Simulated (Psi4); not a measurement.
# C2H7AlO (SMILES C[CH2][AlH][OH]) at 4 levels

Aim: a comparison of 4 runs (HF/6-31G*, MP2/6-31G*, CCSD/6-31G*, CCSD(T)/6-31G*) of C2H7AlO. 

Program for the calculation: Psi4 1.11.

**1. The structure to begin with**

C2H7AlO has 11 atoms, charge 0, and is taken as a singlet. SMILES: `C[CH2][AlH][OH]`. The C1–C2 distance was set to 1.987 Å, away from the relaxed value.

Bond lengths: C2–Al3 1.957 Å, Al3–O4 1.701 Å, C1–H5 1.094 Å, C1–H6 1.094 Å, C1–H7 1.094 Å, C2–H8 1.098 Å, C2–H9 1.098 Å, Al3–H10 1.582 Å, O4–H11 0.956 Å. Angles: C2–Al3–O4 121.1°, C2–Al3–H10 123.9°, O4–Al3–H10 115.0°, Al3–C2–H8 107.6°, Al3–C2–H9 107.6°, Al3–O4–H11 123.1°, H8–C2–H9 104.1°, H5–C1–H6 106.9°, H5–C1–H7 106.9°, H6–C1–H7 107.0°. A long bond or contact: C1–C2 1.987 Å.

**2. The energy at HF/6-31G(d) (spherical functions) (run 1)**

File c2h7alo.in:

```
memory 2.2 GB

molecule molecule1 {
  C     -1.497879     0.961830    -0.102296
  C      0.175900     0.388000     0.802000
  Al     1.254500    -0.947900    -0.137800
  O      0.762600    -1.576800    -1.639300
  H     -2.177279     0.120530    -0.267396
  H     -2.048879     1.707430     0.478904
  H     -1.296879     1.405730    -1.081596
  H     -0.049300    -0.010000     1.800700
  H      0.818800     1.256800     0.997900
  H      2.622300    -1.522700     0.412400
  H     -0.043800    -1.310100    -2.077800
  units angstrom
  symmetry c1
  no_reorient
  no_com
}

set globals {
  puream true
  e_convergence 1e-09
  d_convergence 1e-08
  scf_type pk
}

energy("scf/6-31G*")
print_variables()
```

The run is started by

```
psi4 c2h7alo.in c2h7alo.out -n 1
```

c2h7alo.out:

```text
[...]
  Running in c1 symmetry.
[...]
  Nuclear repulsion =  147.506337387437128
[...]
  Multiplicity = 1
[...]
  Nalpha       = 20
  Nbeta        = 20
[...]
    Number of basis functions: 74
[...]
   @RHF iter   1:  -396.41061997655584   -1.56184e+00   7.45384e-03 ADIIS/DIIS
[...]
   @RHF iter  12:  -396.55715728536472    4.54747e-13   2.55272e-09 DIIS
[...]
    Orbital Energies [Eh]
    ---------------------
    Doubly Occupied:
       1A    -58.448212     2A    -20.527549     3A    -11.248197
       4A    -11.229742     5A     -4.875602     6A     -3.191177
       7A     -3.188907     8A     -3.186986     9A     -1.289156
      10A     -0.942507    11A     -0.863255    12A     -0.668273
      13A     -0.566874    14A     -0.558758    15A     -0.522004
      16A     -0.521704    17A     -0.482071    18A     -0.476887
      19A     -0.439284    20A     -0.384908
[...]
  @RHF Final Energy:  -396.55715728536472
   => Energetics <=
    Nuclear Repulsion Energy =            147.5063373874371280
    One-Electron Energy =                -840.9028808083573949
    Two-Electron Energy =                 296.8393861355555146
    Total Energy =                       -396.5571572853647240
[...]
 Multipole Moments:
 ------------------------------------------------------------------------------------
     Multipole            Electronic (a.u.)      Nuclear  (a.u.)        Total (a.u.)
 ------------------------------------------------------------------------------------
 L = 1.  Multiply by 2.5417464519 to convert [e a0] to [Debye]
 Dipole X            :        -23.8219369           23.2481459           -0.5737910
 Dipole Y            :         29.2170052          -28.7057524            0.5112528
 Dipole Z            :         19.9291639          -19.7371765            0.1919875
 Magnitude           :                                                    0.7921330
[...]
```

Run time: 4.2 s. Hardware: 1 thread of AMD EPYC 7R43 (Zen 3), shared host; peak memory 0.23 GiB.

**3. A single-point energy at MP2/6-31G(d) (spherical functions) (run 2)**

File calc.dat:

```
memory 2.2 GB

molecule {
  0 1
  C     -1.497879     0.961830    -0.102296
  C      0.175900     0.388000     0.802000
  Al     1.254500    -0.947900    -0.137800
  O      0.762600    -1.576800    -1.639300
  H     -2.177279     0.120530    -0.267396
  H     -2.048879     1.707430     0.478904
  H     -1.296879     1.405730    -1.081596
  H     -0.049300    -0.010000     1.800700
  H      0.818800     1.256800     0.997900
  H      2.622300    -1.522700     0.412400
  H     -0.043800    -1.310100    -2.077800
  symmetry c1
}

set {
  basis 6-31G*
  reference rhf
  puream true
  e_convergence 1e-09
  d_convergence 1e-08
  scf_type pk
  num_frozen_docc 8
  mp2_type conv
}

e, wfn = energy('mp2', return_wfn=True)
```

The run is started by

```
psi4 -i calc.dat -o calc.out -n 1
```

calc.out:

```text
[...]
  Running in c1 symmetry.
[...]
  Nuclear repulsion =  147.506337387437128
[...]
  Multiplicity = 1
[...]
  Nalpha       = 20
  Nbeta        = 20
[...]
    Number of basis functions: 74
[...]
   @RHF iter   1:  -396.41061997655606   -1.56184e+00   7.45384e-03 DIIS/ADIIS
[...]
   @RHF iter  12:  -396.55715728536558   -5.11591e-13   2.55272e-09 DIIS
[...]
    Orbital Energies [Eh]
    ---------------------
    Doubly Occupied:
       1A    -58.448212     2A    -20.527549     3A    -11.248197
       4A    -11.229742     5A     -4.875602     6A     -3.191177
       7A     -3.188907     8A     -3.186986     9A     -1.289156
      10A     -0.942507    11A     -0.863255    12A     -0.668273
      13A     -0.566874    14A     -0.558758    15A     -0.522004
      16A     -0.521704    17A     -0.482071    18A     -0.476887
      19A     -0.439284    20A     -0.384908
[...]
  @RHF Final Energy:  -396.55715728536558
   => Energetics <=
    Nuclear Repulsion Energy =            147.5063373874371280
    One-Electron Energy =                -840.9028808083585318
    Two-Electron Energy =                 296.8393861355557988
    Total Energy =                       -396.5571572853655766
[...]
 Multipole Moments:
 ------------------------------------------------------------------------------------
     Multipole            Electronic (a.u.)      Nuclear  (a.u.)        Total (a.u.)
 ------------------------------------------------------------------------------------
 L = 1.  Multiply by 2.5417464519 to convert [e a0] to [Debye]
 Dipole X            :          4.7573108           -5.3311018           -0.5737910
 Dipole Y            :         -4.4141385            4.9253912            0.5112528
 Dipole Z            :         -1.7954601            1.9874476            0.1919875
 Magnitude           :                                                    0.7921330
[...]
	SCS-MP2 Total Energy (a.u.)        :  -397.05208626866806
	SOS-MP2 Total Energy (a.u.)        :  -397.05139189011038
	SCSN-MP2 Total Energy (a.u.)       :  -396.76155888976911
[...]
	SOS-PI-MP2 Total Energy (a.u.)     :  -397.08940993662924
[...]
	MP2 Total Energy (a.u.)            :  -397.05347502578320
[...]
```

It took 5.7 s on 1 thread of AMD EPYC 7R43 (Zen 3), shared host; peak memory 0.3 GiB.

Run 3 isn't shown in full; the table further down has it.

**4. The energy at CCSD(T)/6-31G(d) (spherical functions) (run 4)**

File job.py:

```python
import psi4

psi4.set_memory(2200000000)
psi4.set_num_threads(1)
psi4.core.set_output_file('c2h7alo.out', False)

molecule = psi4.geometry("""
0 1
C     -1.497879     0.961830    -0.102296
C      0.175900     0.388000     0.802000
Al     1.254500    -0.947900    -0.137800
O      0.762600    -1.576800    -1.639300
H     -2.177279     0.120530    -0.267396
H     -2.048879     1.707430     0.478904
H     -1.296879     1.405730    -1.081596
H     -0.049300    -0.010000     1.800700
H      0.818800     1.256800     0.997900
H      2.622300    -1.522700     0.412400
H     -0.043800    -1.310100    -2.077800
symmetry c1
""")

psi4.set_options({
    'basis': '6-31G*',
    'reference': 'rhf',
    'puream': True,
    'e_convergence': 1e-09,
    'd_convergence': 1e-08,
    'scf_type': 'pk',
    'num_frozen_docc': 8,
})

energy_value = psi4.energy('ccsd(t)')
print('E =', round(energy_value, 9))
```

The run is started by

```
python job.py
```

c2h7alo.out:

```text
[...]
  Running in c1 symmetry.
[...]
  Nuclear repulsion =  147.506337387437128
[...]
  Multiplicity = 1
[...]
  Nalpha       = 20
  Nbeta        = 20
[...]
    Number of basis functions: 74
[...]
   @RHF iter   1:  -396.41061997655606   -1.56184e+00   7.45384e-03 DIIS/ADIIS
[...]
   @RHF iter  12:  -396.55715728536558   -5.11591e-13   2.55272e-09 DIIS
[...]
    Orbital Energies [Eh]
    ---------------------
    Doubly Occupied:
       1A    -58.448212     2A    -20.527549     3A    -11.248197
       4A    -11.229742     5A     -4.875602     6A     -3.191177
       7A     -3.188907     8A     -3.186986     9A     -1.289156
      10A     -0.942507    11A     -0.863255    12A     -0.668273
      13A     -0.566874    14A     -0.558758    15A     -0.522004
      16A     -0.521704    17A     -0.482071    18A     -0.476887
      19A     -0.439284    20A     -0.384908
[...]
  @RHF Final Energy:  -396.55715728536558
   => Energetics <=
    Nuclear Repulsion Energy =            147.5063373874371280
    One-Electron Energy =                -840.9028808083585318
    Two-Electron Energy =                 296.8393861355557988
    Total Energy =                       -396.5571572853655766
[...]
 Multipole Moments:
 ------------------------------------------------------------------------------------
     Multipole            Electronic (a.u.)      Nuclear  (a.u.)        Total (a.u.)
 ------------------------------------------------------------------------------------
 L = 1.  Multiply by 2.5417464519 to convert [e a0] to [Debye]
 Dipole X            :          4.7573108           -5.3311018           -0.5737910
 Dipole Y            :         -4.4141385            4.9253912            0.5112528
 Dipole Z            :         -1.7954601            1.9874476            0.1919875
 Magnitude           :                                                    0.7921330
[...]
      * MP2 total energy                      = -397.053475025780585
[...]
      * CCSD total energy                     = -397.097512894434885
[...]
      * CCSD(T) total energy                  = -397.111359315965103
```

Standard output:

```text
E = -397.111359316
```

Wall time 23 s (1 thread of AMD EPYC 7R43 (Zen 3), shared host); peak memory 0.39 GiB.

**5. Overview of the runs**

| run | level | frozen core orbitals | mp2 type | energy (Eh) | HOMO energy (eV) | LUMO energy (eV) | HOMO–LUMO gap (eV) | wall time |
| --- | --- | --- | --- | --- | --- | --- | --- | --- |
| 1 | HF/6-31G* (spherical functions) | 0 | – | -396.557157 | -10.47 | 2.34 | 12.81 | 4.2 s |
| 2 | MP2/6-31G* (spherical functions) | 8 | conv | -397.053475 | -10.47 | 2.34 | 12.81 | 5.7 s |
| 3 | CCSD/6-31G* (spherical functions) | 8 | – | -397.097513 | -10.47 | 2.34 | 12.81 | 16 s |
| 4 | CCSD(T)/6-31G* (spherical functions) | 8 | – | -397.111359 | -10.47 | 2.34 | 12.81 | 23 s |

**6. Results**

| quantity | value |
| --- | --- |
| run 4: total energy | -397.11136 Eh |
| run 4: HOMO energy (Hartree–Fock orbitals) | -10.47 eV |
| run 4: LUMO energy (Hartree–Fock orbitals) | 2.34 eV |
| run 4: HOMO–LUMO gap (Hartree–Fock orbitals) | 12.81 eV |
| run 4: correlation energy (8 core orbitals frozen) | -554.2 mEh |
| run 4: (T) correction | -13.85 mEh |
| run 4: T1 diagnostic | 0.013 |

What this shows: Below the HF energy at the same shape and in the same basis (6-31G*): MP2 -496.3 mEh; CCSD -540.4 mEh; CCSD(T) -554.2 mEh. All runs together took 49 s, the longest 23 s.
